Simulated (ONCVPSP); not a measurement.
# Pseudopotential generation for F: ONCV, LDA (Perdew-Wang 92)

Do these settings give a usable potential? It is generated, then checked for transferability, scattering, ghosts and hardness.

Program: ONCVPSP 4.0.1.1 (patched build). Reference atom: LDA (Perdew-Wang 92), scalar-relativistic, spherical and spin-unpolarised. All values are calculated.

## (1) The atom and the settings

Typed settings, in words:

```json
{
  "element": "fluorine (F, Z = 9)",
  "type": "optimised norm-conserving Vanderbilt (ONCV)",
  "frozen core": "[He]",
  "valence charge": "7",
  "reference configuration": "2s2 2p5",
  "partial waves": "2s: rc 0.75 bohr, ncon 4, nbas 9, qcut 7.6 1/bohr, 2 projectors, debl 3.2 Ha; 2p: rc 1.30 bohr, ncon 4, nbas 9, qcut 12.8 1/bohr, 2 projectors, debl 0.7 Ha; d scattering state at 0.36 Ha: rc 1.30 bohr, ncon 4, nbas 7, qcut 6.8 1/bohr, 1 projector",
  "local potential": "polynomial inside 0.55 bohr (lpopt 5, dvloc0 -1 Ha)",
  "core correction": "Teter function, parameters optimised by the program"
}
```

The outer shells as boxes (Hund's rule for the drawing; the calculation is spin-unpolarised):

```
[He] core
2s [↑↓]
2p [↑↓][↑↓][↑ ]
```

## (2) Generation

F.dat

```
# ATOM AND REFERENCE CONFIGURATION
# atsym  z   nc   nv     iexc    psfile
  F 9.00    1    2  -001012      upf
#
#   n    l    f
    1    0    2.00
    2    0    2.00
    2    1    5.00
#
# PSEUDOPOTENTIAL AND OPTIMIZATION
# lmax
    2
#
#   l,   rc,      ep,       ncon, nbas, qcut
    0    0.75    0.00    4    9    7.60
    1    1.30    0.00    4    9   12.80
    2    1.30    0.36    4    7    6.80
#
# LOCAL POTENTIAL
# lloc, lpopt,  rc(5),   dvloc0
    4    5    0.55   -1.00
#
# VANDERBILT-KLEINMAN-BYLANDER PROJECTORs
# l, nproj, debl
    0    2    3.20
    1    2    0.70
    2    1    0.40
#
# MODEL CORE CHARGE
# icmod, fcfact, rcfact
    4    0.40    0.00
#
# LOG DERIVATIVE ANALYSIS
# epsh1, epsh2, depsh
   -3.00    5.00    0.02
#
# OUTPUT GRID
# rlmax, drl
    6.00    0.01
#
# TEST CONFIGURATIONS
# ncnf
    4
# nvcnf
#   n    l    f
    2
    2    0    2.00
    2    1    4.00
#
    2
    2    0    2.00
    2    1    3.00
#
    2
    2    0    2.00
    2    1    2.00
#
    2
    2    0    2.00
    2    1    1.00
#
```

The run is started by

```console
$ oncvpsp.x < F.dat > F.out
```

Output in F.out (without the consistency checks and plot data):

```text
ONCVPSP  (Optimized Norm-Conservinng Vanderbilt PSeudopotential)
scalar-relativistic version 4.0.1.1, modified

#   n    l    f        energy (Ha)
    1    0    2.00    -2.4215805E+01
    2    0    2.00    -1.0895829E+00
    2    1    5.00    -4.1509348E-01

Reference configufation results
  iterations    19
  all-electron total energy (Ha)   -9.91888721D+01

Begin loop to  construct optimized pseudo wave functions
and semi-local pseudopoentials for all angular momenta

   Wellstate for l =  0  n =  4
     eigenvalue =   2.1104
     asymptotic potential =   2.6104
     half-point radius =  3.1035

Calculating optimized projector #   1

 for l=   0

    Fraction of norm inside rc  0.321277
    Optimizing pswf for qcut=   7.63 a_B^-1,  ecut=  29.08 Ha
    Residual kinetic energy error=  1.12D-02 Ha

    Energy error per electron        Cutoff
         Ha          eV             Ha
         0.01000     0.27211       30.16
         0.00100     0.02721      243.24
         0.00010     0.00272      415.79
         0.00001     0.00027      536.55

Calculating optimized projector #   2

 for l=   0

    Fraction of norm inside rc  0.045816
    Optimizing pswf for qcut=   7.63 a_B^-1,  ecut=  29.08 Ha
    Residual kinetic energy error=  3.50D-03 Ha

    Energy error per electron        Cutoff
         Ha          eV             Ha
         0.01000     0.27211       20.91
         0.00100     0.02721       40.02
         0.00010     0.00272      251.78
         0.00001     0.00027      542.25

   Wellstate for l =  1  n =  3
     eigenvalue =   0.2849
     asymptotic potential =   0.7849
     half-point radius =  5.7828

Calculating optimized projector #   1

 for l=   1

    Fraction of norm inside rc  0.703568
    Optimizing pswf for qcut=  12.81 a_B^-1,  ecut=  82.04 Ha
    Residual kinetic energy error=  8.95D-09 Ha

    Energy error per electron        Cutoff
         Ha          eV             Ha
         0.01000     0.27211       36.50
         0.00100     0.02721       47.65
         0.00010     0.00272       57.15
         0.00001     0.00027       64.78

Calculating optimized projector #   2

 for l=   1

    Fraction of norm inside rc  0.069052
    Optimizing pswf for qcut=  12.81 a_B^-1,  ecut=  82.04 Ha
    Residual kinetic energy error=  2.06D-09 Ha

    Energy error per electron        Cutoff
         Ha          eV             Ha
         0.01000     0.27211       27.12
         0.00100     0.02721       40.26
         0.00010     0.00272       51.36
         0.00001     0.00027       60.57

   Wellstate for l =  2  n =  3
     eigenvalue =   0.3600
     asymptotic potential =   0.8600
     half-point radius =  6.7794

Calculating optimized projector #   1

 for l=   2

    Fraction of norm inside rc  0.004140
    Optimizing pswf for qcut=   6.81 a_B^-1,  ecut=  23.16 Ha
    Residual kinetic energy error=  5.58D-06 Ha

    Energy error per electron        Cutoff
         Ha          eV             Ha
         0.01000     0.27211        1.27
         0.00100     0.02721        4.90
         0.00010     0.00272       12.64
         0.00001     0.00027       21.12

Construct Vanderbilt / Kleinmman-Bylander projectors

B matrix Hermiticity error, ll=   0
   1   2   -1.9002E-04

  Orthonormal projector coefficients  3.2726E+01  1.0448E+01

B matrix Hermiticity error, ll=   1
   1   2    2.7495E-05

  Orthonormal projector coefficients -2.8552E+00 -2.5238E+00

Model core correction analysis
  based on d2Exc/dn_idn_j

d2excae - all-electron derivatives

   -5.259464D-02   -4.621382D-02
   -4.621484D-02   -4.506321D-02

d2excps - pseudofunction derivatives with no core correction

   -5.316591D-02   -4.940744D-02
   -4.940805D-02   -4.774950D-02

rms 2nd derivative error    2.642836E-03

rmatch, rhocmatch    0.3276   18.8331

Coarse scan for minimum error
  matrix elements: rms 2nd-derivative errors (mHa)
  column index : amplitude prefactor to rhocmatch
  row index : scale prefactor to rmatch

         1.500  2.000  2.500  3.000  3.500  4.000  4.500  5.000  5.500  6.000

  1.0    2.411  2.361  2.317  2.278  2.242  2.210  2.179  2.151  2.125  2.100
  1.1    2.324  2.254  2.193  2.139  2.090  2.045  2.003  1.964  1.928  1.895
  1.2    2.217  2.124  2.043  1.971  1.905  1.846  1.792  1.742  1.695  1.652
  1.3    2.090  1.970  1.865  1.773  1.691  1.618  1.552  1.492  1.438  1.389
  1.4    1.942  1.792  1.663  1.553  1.457  1.375  1.303  1.243  1.192  1.150
  1.5    1.774  1.594  1.446  1.325  1.228  1.154  1.101  1.066  1.049  1.048
  1.6    1.590  1.387  1.235  1.128  1.066  1.043  1.054  1.092  1.150  1.221
  1.7    1.399  1.195  1.077  1.041  1.074  1.155  1.267  1.394  1.530  1.669
  1.8    1.219  1.063  1.054  1.155  1.319  1.510  1.712  1.914  2.113  2.306
  1.9    1.084  1.063  1.229  1.481  1.759  2.041  2.316  2.580  2.833  3.074

Nelder-Mead iteration
 converged in   5 steps
amplitude prefactor, scale prefactor
    2.8877    1.7061

Optimized Teter model core charge

d2excps - pseudofunction derivatives with core correction

   -5.085816D-02   -4.702740D-02
   -4.702812D-02   -4.510197D-02

rms 2nd derivative error    1.041658E-03

Pseudoatom total energy  -24.033323

Diagnostic tests using Vanderbilt-Kleinman-Bylander pseudopotentials
  1 or more projectors used as specified by nproj input data

   l    rcore       rmatch      e in        delta e   norm test  slope test

   0   0.7525286   0.7753770  -1.0895829  -0.0000301   1.0000645   1.0006886
   0   0.7525286   0.7753770   2.1104171   0.0000311   1.0002825   1.0002825

   1   1.3047798   1.3443958  -0.4150935  -0.0000047   1.0000494   1.0000609
   1   1.3047798   1.3443958   0.2849065  -0.0000020   1.0001067   1.0001067

   2   1.3047798   1.3443958   0.3600000   0.0000152   1.0000013   1.0000013

 Testing for bound ghosts
   n   l    E NL Schr. Eq   E Basis Diag.   E Cutoff

   1   0       -1.089613       -1.012858    612.61

   2   1       -0.415098       -0.409951    231.82

 Testing for highly-localized positive-energy ghosts
       l    <radius>/rc     E Basis Diag.   E Cutoff

Test configuration 0

   n   l     f        eae           eps        diff
   1   0  2.0000  -24.21580463
   2   0  2.0000   -1.08958287   -1.08961299   -3.01D-05
   2   1  5.0000   -0.41509348   -0.41509815   -4.66D-06

    Total energies and differences
      AE_ref= -9.91888721D+01  AE_tst= -9.91888721D+01  dif=  0.00D+00
      PS_ref= -2.40333234D+01  PS_tst= -2.40333234D+01  dif= -1.42D-14
      PSP excitation error=  1.42D-14

Test configuration 1

   n   l     f        eae           eps        diff
   1   0  2.0000  -24.97733168
   2   0  2.0000   -1.73003278   -1.73052250   -4.90D-04
   2   1  4.0000   -1.04586209   -1.04436967    1.49D-03

    Total energies and differences
      AE_ref= -9.91888721D+01  AE_tst= -9.84701333D+01  dif=  7.19D-01
      PS_ref= -2.40333234D+01  PS_tst= -2.33150725D+01  dif=  7.18D-01
      PSP excitation error=  4.88D-04

Test configuration 2

   n   l     f        eae           eps        diff
   1   0  2.0000  -25.93603064
   2   0  2.0000   -2.48476370   -2.48441073    3.53D-04
   2   1  3.0000   -1.80514109   -1.79831539    6.83D-03

    Total energies and differences
      AE_ref= -9.91888721D+01  AE_tst= -9.70546157D+01  dif=  2.13D+00
      PS_ref= -2.40333234D+01  PS_tst= -2.19032097D+01  dif=  2.13D+00
      PSP excitation error=  4.14D-03

Test configuration 3

   n   l     f        eae           eps        diff
   1   0  2.0000  -27.07676834
   2   0  2.0000   -3.33555757   -3.33134912    4.21D-03
   2   1  2.0000   -2.67718527   -2.65817223    1.90D-02

    Total energies and differences
      AE_ref= -9.91888721D+01  AE_tst= -9.48224572D+01  dif=  4.37D+00
      PS_ref= -2.40333234D+01  PS_tst= -1.96831759D+01  dif=  4.35D+00
      PSP excitation error=  1.63D-02

Test configuration 4

   n   l     f        eae           eps        diff
   1   0  2.0000  -28.39003923
   2   0  2.0000   -4.27025863   -4.25722399    1.30D-02
   2   1  1.0000   -3.65082354   -3.60946978    4.14D-02

    Total energies and differences
      AE_ref= -9.91888721D+01  AE_tst= -9.16665516D+01  dif=  7.52D+00
      PS_ref= -2.40333234D+01  PS_tst= -1.65563691D+01  dif=  7.48D+00
      PSP excitation error=  4.54D-02
```

Run time: 5.4 s. Hardware: 1 thread of Neoverse-N1, shared host.

Partial waves on a coarse radial grid (AE all-electron, PS pseudo):

```tsv
r (bohr)	2s AE	2s PS
0.065	-0.4253	0.0891
0.130	-0.4039	0.1847
0.195	-0.1976	0.2827
0.260	0.0635	0.3835
0.325	0.3170	0.4933
0.390	0.5356	0.6056
0.455	0.7101	0.7103
0.520	0.8405	0.8121
0.585	0.9305	0.9097
0.650	0.9865	0.9813
0.715	1.0145	1.0143
0.780	1.0203	1.0202
0.845	1.0090	1.0089
0.910	0.9849	0.9848
0.975	0.9515	0.9514
1.040	0.9117	0.9116
1.105	0.8677	0.8676
1.170	0.8212	0.8212
1.235	0.7737	0.7737
1.300	0.7262	0.7261
1.365	0.6793	0.6792
1.430	0.6336	0.6336
1.495	0.5896	0.5896
1.560	0.5476	0.5475
1.625	0.5075	0.5075
1.690	0.4697	0.4697
```

Densities times 4π (e/bohr³); a dash where the program caps the true core:

```tsv
r (bohr)	pseudo valence	true core	model core
0.065	4.781	–	52.09
0.195	11.66	–	36.84
0.325	18.42	19.74	17.97
0.455	20.11	2.341	5.686
0.585	17.35	0.2875	1.011
0.715	12.76	0.03636	0.06596
0.845	8.58	0.004704	3.714e-05
0.975	5.665	0.000622	0.0008684
1.105	3.751	8.398e-05	5.399e-06
1.235	2.494	1.146e-05	5.101e-05
1.365	1.664	1.592e-06	2.433e-06
1.495	1.116	2.126e-07	5.225e-06
1.625	0.7526	0	8.252e-07
```

## (3) The configuration tests of the same run

Excitation and ionisation energies from 2s2 2p5, with the error of the potential.

| valence configuration | charge | ΔE all-electron (eV) | error AE − PS (meV) |
| --- | --- | --- | --- |
| 2s2 2p4 | +1 | 19.558 | +13 |
| 2s2 2p3 | +2 | 58.076 | +113 |
| 2s2 2p2 | +3 | 118.817 | +444 |
| 2s2 2p1 | +4 | 204.694 | +1235 |

## (4) Logarithmic derivatives

Taken from the files of the generation run. The phase is arctan(r·R′/R) of the radial function R, unwrapped, with energies in Ha. A pole is an energy at which the radial function vanishes at the test radius. The pseudo phase is shifted by a multiple of π to meet the all-electron one at the reference energy. Levels narrower than the energy grid can be missing from the poles. The last column is the largest difference on the grid between −0.5 and +0.5 Ha.

```tsv
channel	radius (bohr)	reference (Ha)	poles AE	poles PS	window around the reference with phases within 0.05 rad (Ha)	largest difference near zero (rad)
s	0.76	-1.09	none	none	the whole range	0.000
p	1.32	-0.42	0.59	0.59	the whole range	0.000
d	1.32	0.36	none	none	the whole range	0.000
```

Phases (rad) along the scan:

```tsv
E (Ha)	d AE	d PS	s AE	s PS
-2.98	1.222	1.222	-0.181	-0.182
-2.54	1.197	1.197	-0.338	-0.338
-2.10	1.167	1.167	-0.487	-0.487
-1.66	1.131	1.131	-0.624	-0.624
-1.22	1.084	1.084	-0.744	-0.744
-0.78	1.024	1.024	-0.849	-0.849
-0.34	0.943	0.943	-0.940	-0.940
0.10	0.830	0.830	-1.018	-1.018
0.54	0.665	0.665	-1.085	-1.085
0.98	0.418	0.418	-1.143	-1.143
1.42	0.068	0.068	-1.193	-1.193
1.86	-0.343	-0.341	-1.237	-1.237
2.30	-0.701	-0.698	-1.276	-1.276
2.74	-0.956	-0.953	-1.311	-1.311
3.18	-1.128	-1.125	-1.341	-1.341
3.62	-1.247	-1.244	-1.369	-1.369
4.06	-1.333	-1.331	-1.395	-1.395
4.50	-1.399	-1.398	-1.418	-1.418
4.94	-1.452	-1.454	-1.439	-1.439
```

## (5) Plane-wave cutoff and ghosts

Read off the output, the cutoffs (Ha) at which the residual kinetic energy of the hardest occupied pseudo-wave falls to 1 and 0.1 mHa per electron: 243 Ha and 416 Ha.

The program's own ghost test: no bound ghost flagged; no localised positive-energy state flagged.

Cutoff (Ha) at which the first wave of each channel reaches a given error (Ha per electron):

```tsv
error	s	p	d
1.0e-02	30.2	36.5	1.3
3.2e-03	74.0	42.5	2.5
1.0e-03	243.2	47.7	4.9
3.2e-04	380.9	52.7	8.4
1.0e-04	415.8	57.1	12.6
3.2e-05	443.4	61.0	17.0
1.0e-05	536.5	64.8	21.1
```

## (6) Outcome

| quantity | value |
| --- | --- |
| cutoffs for 1 and 0.1 mHa per electron, occupied waves | 243 Ha and 416 Ha |
| bound ghosts | none found |
| GHOST(+) flags | none at low energy |
| largest test error (AE − PS) | +1235 meV, for 2s2 2p1 |
| largest phase difference near zero energy, channels read | 0.000 rad |
| rms error of d²Exc/dn², without and with the model core | 2.64 and 1.04 mHa |

By total energies transferability is poor: the largest error is 1235 meV on 204.7 eV, for 2s2 2p1. That test lies far up in energy; among those under 40 eV, nearer to bonding, the largest error is 13 meV. It counts as very hard, with 243 Ha needed at the looser tolerance. At the looser tolerance the 2s wave is the slowest; 2p needs 48 Ha. It is free of bound ghosts as far as tested. Near zero energy the phases of the channels with partial waves agree within 0.001 rad.
